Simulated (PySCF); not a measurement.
**B2PLYP/LANL2DZ (core potential) run of InH3 (SMILES [InH3])**

What is the vertical ionisation energy of InH3 at B2PLYP/LANL2DZ (core potential)? Input form: a Python script.

The results are computed with PySCF 2.14.0.

7 further runs of the same task are left out: 7 set aside as unsound or not needed.

**1. The system as given**

InH3 has 4 atoms, charge 0, and is taken as a singlet. As SMILES, `[InH3]`. Geometry: relaxed at PBE0-D4/def2-TZVP.

Bond lengths: In1–H2 1.724 Å, In1–H3 1.724 Å, In1–H4 1.724 Å. Angles: H2–In1–H3 120.0°, H2–In1–H4 120.0°, H3–In1–H4 120.0°.

**2. A single-point energy at B2PLYP/LANL2DZ (core potential)**

Input file geometry.xyz:

```xyz
4

In     0.013900    -0.015100    -0.005100
H      0.415500     1.516000     0.678200
H     -1.095600    -0.107300    -1.321400
H      0.721800    -1.454000     0.628000
```

Input file input.py:

```python
# [InH3]
from pyscf import gto, dft, mp

mol = gto.M(
    atom='geometry.xyz',
    verbose=3,
    charge=0,
    basis='lanl2dz',
    ecp={'In': 'lanl2dz'},
    max_memory=1860,
)

mf = dft.RKS(mol, xc='0.53*HF + 0.47*B88, 0.73*LYP')
mf.grids.level = 5
mf.conv_tol = 1e-10
mf.kernel()
if not mf.converged:
    mf = mf.newton().run(mf.mo_coeff, mf.mo_occ)

pt = mp.MP2(mf).run()
e_final = mf.e_tot + 0.27 * pt.e_corr
print('PT2 part  %.8f' % (0.27 * pt.e_corr))
print('Final energy', e_final)
```

Command:

```
$ OMP_NUM_THREADS=1 python input.py
```

What it wrote:

```text
converged SCF energy = -3.56494235255156
E(RMP2) = -3.61623216135891  E_corr = -0.0512898088073464
E(SCS-RMP2) = -3.62529195054323  E_corr = -0.0603495979916641
PT2 part  -0.01384825
Final energy -3.578790600929546
```

It took 1.9 s on 1 thread of Intel Xeon Platinum 8259CL at 2.50GHz (Skylake/Cascade Lake), shared host; peak memory 0.16 GiB.

**3. The doublet cation, same level**

Input file calc.py:

```python
from pyscf import gto, dft, mp

molecule = gto.Mole()
molecule.atom = [
    ('In', (0.013900, -0.015100, -0.005100)),
    ('H', (0.415500, 1.516000, 0.678200)),
    ('H', (-1.095600, -0.107300, -1.321400)),
    ('H', (0.721800, -1.454000, 0.628000)),
]
molecule.max_memory = 1860
molecule.basis = 'lanl2dz'
molecule.spin = 1
molecule.verbose = 4
molecule.charge = 1
molecule.ecp = {'In': 'lanl2dz'}
molecule.build()

mf = dft.UKS(molecule, xc='0.53*HF + 0.47*B88, 0.73*LYP')
mf.grids.level = 5
mf.conv_tol = 1e-10
mf.kernel()
if not mf.converged:
    mf = mf.newton().run(mf.mo_coeff, mf.mo_occ)

pt = mp.MP2(mf).run()
e_final = mf.e_tot + 0.27 * pt.e_corr
print('PT2 part  %.8f' % (0.27 * pt.e_corr))
print('Final energy', e_final)
```

Command:

```
$ OMP_NUM_THREADS=1 python calc.py
```

What it wrote:

```text
PySCF version 2.14.0

[INPUT] num. atoms = 4
[INPUT] num. electrons = 5
[INPUT] charge = 1
[INPUT] spin (= nelec alpha-beta = 2S) = 1
[INPUT] symmetry False subgroup None
[INPUT] Mole.unit = angstrom
[INPUT] Symbol           X                Y                Z      unit          X                Y                Z       unit  Magmom
[INPUT]  1 In     0.013900000000  -0.015100000000  -0.005100000000 AA    0.026267193131  -0.028534864481  -0.009637603235 Bohr   0.0
[INPUT]  2 H      0.415500000000   1.516000000000   0.678200000000 AA    0.785181204757   2.864824804841   1.281612257680 Bohr   0.0
[INPUT]  3 H     -1.095600000000  -0.107300000000  -1.321400000000 AA   -2.070383942073  -0.202767613166  -2.497084101000 Bohr   0.0
[INPUT]  4 H      0.721800000000  -1.454000000000   0.628000000000 AA    1.364004316711  -2.747661785118   1.186748006227 Bohr   0.0

[... 42 lines left out ...]
WARN: beta  nocc = 2  HOMO -0.242512933666016 >= LUMO -0.242510177719328
[... 58 lines left out ...]
converged SCF energy = -3.17434388419338  <S^2> = 0.81009891  2S+1 = 2.0592221
[... 1 line left out ...]
******** <class 'pyscf.mp.ump2.UMP2'> ********
nocc = (np.int64(3), np.int64(2)), nmo = (14, 14)
E(UMP2) = -3.21794323622036  E_corr = -0.043599352026978
E(SCS-UMP2) = -3.22572572552456  E_corr = -0.0513818413311829
E_corr(same-spin) = -0.00108159357829702
E_corr(oppo-spin) = -0.042517758448681
PT2 part  -0.01177183
Final energy -3.1861157092406627
```

Run time: 4.8 s. Hardware: 1 thread of Intel Xeon Platinum 8259CL at 2.50GHz (Skylake/Cascade Lake), shared host; peak memory 0.18 GiB.

**4. What came out**

At B2PLYP/LANL2DZ (core potential):

```
                                                                quantity        value
                                              singlet InH3: total energy  -3.57879 Eh
                                  singlet InH3: dipole moment (SCF part)       0.00 D
                         singlet InH3: HOMO energy (SCF part's orbitals)     -9.35 eV
                         singlet InH3: LUMO energy (SCF part's orbitals)     -0.94 eV
                       singlet InH3: HOMO–LUMO gap (SCF part's orbitals)      8.41 eV
                                            doublet cation: total energy  -3.18612 Eh
doublet cation: HOMO energy (SCF part's orbitals) (highest over α and β)    -15.50 eV
 doublet cation: LUMO energy (SCF part's orbitals) (lowest over α and β)    -11.93 eV
                                                    doublet cation: ⟨S²⟩        0.810
                      vertical ionisation energy (to the doublet cation)    10.685 eV
```

Removing an electron at fixed nuclei costs 10.69 eV (1031 kJ/mol). −ε(HOMO) before ionisation, 9.35 eV, is 1.34 eV below this ionisation energy. Mulliken charges (singlet InH3) run from -0.17 on H2 to +0.51 on In1. Mulliken charges (doublet cation) run from -0.02 on H3 to +0.82 on In1; they depend strongly on the basis.
